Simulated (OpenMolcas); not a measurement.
# CdH2 (SMILES [H][Cd][H]): ACPF/def2-TZVP (core potential)

Aim: the energy difference between two shapes of CdH2 at ACPF/def2-TZVP (core potential), from 2 runs. 

Program for the calculation: OpenMolcas 26.06.

7 further runs of the same task are left out: 1 that didn't finish, 6 set aside as unsound or not needed.

## Step 1: The system as given

CdH2: 3 atoms, total charge 0, spin state singlet. SMILES: `[H][Cd][H]`. The shape comes from GFN2-xTB, which is rough for such elements, and wasn't checked as a minimum.

Bond lengths: Cd1–H2 1.657 Å, Cd1–H3 1.658 Å. Angles: H2–Cd1–H3 180.0°.

## Step 2: A single-point energy at ACPF/def2-TZVP (core potential)

Contents of test.input:

```
&GATEWAY
  Coord
  3
  angstrom
  Cd       0.000260       0.000150       0.000510
  H       -0.017450      -0.021530       1.657160
  H        0.017190       0.021380      -1.657670
  Basis = def2-TZVP
  Group = NoSym

&SEWARD

&SCF
  PrOrbitals = 0

&MOTRA
  Frozen = 0

&GUGA
  Electrons = 22
  Spin = 1
  Inactive = 11
  Active = 0
  CIAll = 1

&CPF
  ACPF
```

Run with:

```
$ export MOLCAS_MEM=1860
$ pymolcas test.input > test.log
```

Standard output:

```text
--- Start Module: gateway ---

                                              &GATEWAY

                       available to each process: 1.9 GB of memory, 1 thread

++    Symmetry information:
      ---------------------

                    Character Table for C1

                             E
                    a        1  x, y, xy, Rz, z, xz, Ry, yz, Rx, I
--

++    Basis set information:
      ----------------------

      Basis set label: CD.DEF2-TZVP....ECP.....

      Electronic valence basis set:
      ------------------
      Associated Effective Charge  20.000000 au
      Associated Actual Charge     48.000000 au
      Nuclear Model: Point charge

      Shell  nPrim  nBasis  Cartesian Spherical Contaminant
         s       7       6        X
         p       7       4        X
         d       6       3                 X
         f       1       1                 X

      Pseudo Potential specification:
      =======================================

      Number of Core Electrons:  28

      Potential  nTerms
           H       2
         s-H       4
         p-H       4
         d-H       4

      Effective Core Potential specification:
      =======================================

      Basis set label: H.DEF2-TZVP.........

      Electronic valence basis set:
      ------------------
      Associated Effective Charge   1.000000 au
      Associated Actual Charge      1.000000 au
      Nuclear Model: Point charge

      Shell  nPrim  nBasis  Cartesian Spherical Contaminant
         s       5       3        X
         p       1       1        X
--

++    Molecular structure info:
      -------------------------

                    ************************************************
                    **** Cartesian Coordinates / bohr, angstrom ****
                    ************************************************

     Center  Label                x              y              z                     x              y              z
        1      CD1              0.000491       0.000283       0.000964              0.000260       0.000150       0.000510
        2      H2              -0.032976      -0.040686       3.131579             -0.017450      -0.021530       1.657160
        3      H3               0.032484       0.040402      -3.132542              0.017190       0.021380      -1.657670

                    ***************************************
                    *    InterNuclear Distances / bohr    *
                    ***************************************

               1 CD1           2 H2            3 H3
    1 CD1      0.000000
    2 H2       3.131062        0.000000
    3 H3       3.133926        6.264988        0.000000

                    *******************************************
                    *    InterNuclear Distances / angstrom    *
                    *******************************************

               1 CD1           2 H2            3 H3
    1 CD1      0.000000
    2 H2       1.656887        0.000000
    3 H3       1.658402        3.315289        0.000000
--

            Nuclear Potential Energy             12.92899811 au

--- Stop Module: gateway /rc=_RC_ALL_IS_WELL_ ---

--- Start Module: seward ---

                                              &SEWARD

                       available to each process: 1.9 GB of memory, 1 thread

               SEWARD will generate:
                  Multipole Moment integrals up to order  2
                  Kinetic Energy integrals
                  Nuclear Attraction integrals (point charge)
                  One-Electron Hamiltonian integrals modified with ECP contributions
                  Velocity integrals
                  Pseudo Potential integrals
                  Orbital angular momentum around (  0.0005   0.0003   0.0009 )
                  Velocity quadrupole around (  0.0005   0.0003   0.0009 )
                  Two-Electron Repulsion integrals

                   Integrals are discarded if absolute value <: 1.00E-14
                   Integral cutoff threshold is set to       <: 1.00E-16

            Nuclear Potential Energy             12.92899811 au

      Basis set specifications :
      Symmetry species         a
      Basis functions           52

--- Stop Module: seward /rc=_RC_ALL_IS_WELL_ ---

--- Start Module: scf ---

                                                &SCF

                       available to each process: 1.9 GB of memory, 1 thread

++    Input section:
      --------------

      Header of the integral files:

      Cartesian coordinates in angstrom:
      -----------------------------------------------------
      No.  Label        X            Y            Z
      -----------------------------------------------------
       1   CD1        0.00026000   0.00015000   0.00051000
       2   H2        -0.01745000  -0.02153000   1.65716000
       3   H3         0.01719000   0.02138000  -1.65767000
      -----------------------------------------------------
      Nuclear repulsion energy =   12.92899811
--

++    Orbital specifications:
      -----------------------

      Symmetry species               1
                                     a
      Frozen orbitals                0
      Occupied orbitals             11
      Secondary orbitals            41
      Deleted orbitals               0
      Total number of orbitals      52
      Number of basis functions     52
--

      Molecular charge                           0.000

++    Optimization specifications:
      ----------------------------

[... 20 lines left out ...]
++ Convergence information
                                   SCF        iterations: Energy and convergence statistics
[... 13 lines left out ...]
       Convergence after   9 Iterations
[... 3 lines left out ...]
 *                                             SCF/KS-DFT Program, Final results                                             *
 *                                                       Final Results                                                       *
[... 36 lines left out ...]
      Dipole Moment (debye):
[... 19 lines left out ...]
      *** WARNING: Default frozen orbitals is overwritten by user input.
[... 15 lines left out ...]
      Nuclear repulsion energy =   12.92899811
[... 101 lines left out ...]
      Nuclear repulsion energy =   12.92899811
[... 34 lines left out ...]
      REFERENCE STATE:
      ------------------------------

      Number of reference states                 1
      One closed shell reference state

      OPTIONS:
      --------

      Print parameter                            5
      Pulay diagonalization
      First order interacting space

      INTERNAL CONFIGURATIONS

      NUMBER OF VALENCE STATES               1
      NUMBER OF DOUBLET COUPLED SINGLES     11
      NUMBER OF TRIPLET COUPLED DOUBLES     55
      NUMBER OF SINGLET COUPLED DOUBLES     66

      FULL-SPACE CONFIGURATIONS (FORMAL)

      NUMBER OF VALENCE STATES               1
      NUMBER OF DOUBLET COUPLED SINGLES    451
      NUMBER OF TRIPLET COUPLED DOUBLES  45100
      NUMBER OF SINGLET COUPLED DOUBLES  56826

      FULL-SPACE CONFIGURATIONS (REAL)

      NUMBER OF VALENCE STATES               1
      NUMBER OF DOUBLET COUPLED SINGLES    451
      NUMBER OF TRIPLET COUPLED DOUBLES  45100
      NUMBER OF SINGLET COUPLED DOUBLES  56826

      FORMAL NUMBER OF CONFIGURATIONS  102378
        REAL NUMBER OF CONFIGURATIONS  102378
  NUMBER OF TWO-ELECTRON INTEGRALS:               950131

      STATISTICS FOR INTEGRALS, FIRST ENTRY 10**3-10**4

               0         0         0        15      1838
           13666     57223     63531     63639    113367
          123062    100865    100338         0         0
               0         0         0         0         0

      REFERENCE ENERGY     -167.98724935
  ITER      TOTAL ENERGY          CORR ENERGY           DECREASE
   1        -167.98724935           0.00000000        -167.98724935
   2        -168.46872722          -0.48147787          -0.48147787
   3        -168.49424064          -0.50699129          -0.02551342
[... 5 lines of this table left out ...]
   9        -168.49749013          -0.51024078          -0.00000077

     CALCULATION CONVERGED

     FINAL ACPF ENERGY        -168.49749013
     FINAL CORRELATION ENERGY   -0.51024078  REFERENCE ENERGY    -167.98724935
     SUM OF SQUARED CPX(BAR)    0.1196

     FIRST ORDER RELATIVISTIC CORRECTIONS
     MASS-VELOCITY               0.00000000
     1-EL DARWIN CONTACT         0.00000000
     TOTAL REL. CORRECTION       0.00000000
     TOTAL REL. ENERGY        -168.49749013

      PRINTOUT OF CI-COEFFICIENTS LARGER THAN      0.05

      WAVE FUNCTION NOT NORMALIZED

      CONFIGURATION      1   COEFFICIENT  1.000000   REFERENCE

      ORBITALS       0  0  1  2  3  4  5  6  7  8  9 10 11
      OCCUPATION     0  0  2  2  2  2  2  2  2  2  2  2  2
      SPIN-COUPLING  0  0  3  3  3  3  3  3  3  3  3  3  3
      SYMMETRY       0  0  1  1  1  1  1  1  1  1  1  1  1

      CONFIGURATION    373   COEFFICIENT  0.054524   DOUBLET

      ORBITALS       0 14  1  2  3  4  5  6  7  8  9 10 11
      OCCUPATION     0  1  2  2  2  2  2  2  2  2  2  1  2
      SPIN-COUPLING  0  1  3  3  3  3  3  3  3  3  3  2  3
      SYMMETRY       0  1  1  1  1  1  1  1  1  1  1  1  1

      CONFIGURATION    375   COEFFICIENT  0.059873   DOUBLET

      ORBITALS       0 16  1  2  3  4  5  6  7  8  9 10 11
      OCCUPATION     0  1  2  2  2  2  2  2  2  2  2  1  2
      SPIN-COUPLING  0  1  3  3  3  3  3  3  3  3  3  2  3
      SYMMETRY       0  1  1  1  1  1  1  1  1  1  1  1  1

++    Molecular orbitals:
      -------------------

      Title:  ACPF natural orbitals

      Molecular orbitals for symmetry species 1: a

          Orbital            1         2         3         4         5         6         7         8         9        10
          Occ. No.          1.9967    1.9940    1.9937    1.9937    1.9804    1.9804    1.9801    1.9801    1.9769    1.9549

        1 CD1    1s         0.1965   -0.0000    0.0000    0.0000    0.0000   -0.0000   -0.0000    0.0000   -0.0019   -0.0619
[... 50 lines of this table left out ...]
       52 H3     *pz        0.0011   -0.0023    0.0000    0.0000    0.0000   -0.0000   -0.0000   -0.0001    0.0114    0.0089

          Orbital           11        12        13        14        15        16        17        18        19        20
          Occ. No.          1.9472    0.0429    0.0153    0.0153    0.0149    0.0113    0.0113    0.0094    0.0093    0.0082

        1 CD1    1s        -0.0001    0.0482    0.0000    0.0000   -0.0000   -0.0000   -0.0000    0.0937   -0.0036   -0.0000
[... 50 lines of this table left out ...]
       52 H3     *pz        0.0166    0.0125    0.0006    0.0014   -0.0470   -0.0007   -0.0018   -0.1369   -0.2214   -0.0000

          Orbital           21        22        23        24        25        26        27        28        29        30
          Occ. No.          0.0082    0.0074    0.0074    0.0074    0.0074    0.0074    0.0074    0.0071    0.0042    0.0027

        1 CD1    1s         0.0000    0.0000    0.0000    0.0000   -0.0000    0.0000   -0.0000   -0.0001   -0.1237    0.0000
[... 50 lines of this table left out ...]
       52 H3     *pz       -0.0000    0.0012    0.0005    0.0000    0.0000   -0.0000    0.0000   -0.0441    0.1012   -0.0049

          Orbital           31        32        33        34        35        36        37        38        39        40
          Occ. No.          0.0027    0.0022    0.0022    0.0022    0.0017    0.0010    0.0010    0.0006    0.0005    0.0005

        1 CD1    1s         0.0000   -0.1551   -0.0000    0.0000   -0.0004   -0.0000    0.0000   -0.0230   -0.0001    0.0000
[... 50 lines of this table left out ...]
       52 H3     *pz       -0.0019   -0.2945    0.0063   -0.0023    0.3259   -0.0094   -0.0037    0.1789    0.6997   -0.0000

          Orbital           41        42        43        44        45        46
          Occ. No.          0.0005    0.0004    0.0004    0.0004    0.0002    0.0001

        1 CD1    1s         0.0000    0.0000   -0.0000    0.0183    0.0001    0.0573
[... 50 lines of this table left out ...]
       52 H3     *pz        0.0000    0.0099    0.0038    0.5312   -0.0412   -0.8044
--

++    Molecular charges:
      ------------------

      Mulliken charges per centre and basis function type
      ---------------------------------------------------

                CD1     H2      H3
      1s       0.0366  0.2193  0.2191
      2s      -0.4332  0.0000  0.0000
      2px      1.7231  0.0000  0.0000
[... 25 lines of this table left out ...]
      N-E      0.3250 -0.1625 -0.1625

      Total electronic charge=   22.000000

      Total            charge=    0.000000
--

++    Molecular properties:
      ---------------------

      Dipole Moment (debye):
      Origin of the operator (angstrom)=    0.0003    0.0001    0.0005
                   X=  9.8743E-04               Y=  5.6145E-04               Z=  3.1503E-03           Total=  3.3488E-03
      Quadrupole Moment (debye*angstrom):
      Origin of the operator (angstrom)=    0.0003    0.0001    0.0005
                  XX= -2.1628E+01              XY= -1.0226E-03              XZ=  7.8986E-02              YY= -2.1628E+01
                  YZ=  9.7844E-02              ZZ= -2.9185E+01
      In traceless form (debye*angstrom)
                  XX=  3.7791E+00              XY= -1.5339E-03              XZ=  1.1848E-01              YY=  3.7784E+00
                  YZ=  1.4677E-01              ZZ= -7.5575E+00
--

--- Stop Module: cpf /rc=_RC_ALL_IS_WELL_ ---
--- Module cpf spent 1 second ---

.##################.
.# Happy landing! #.
.##################.

    Timing: Wall=2.78 User=2.35 System=0.42
```

Run time: 3 s. Hardware: 1 thread of Intel Xeon 6975P-C (Granite Rapids), shared host; peak memory 0.38 GiB.

(Continued in part 2 of 2.)
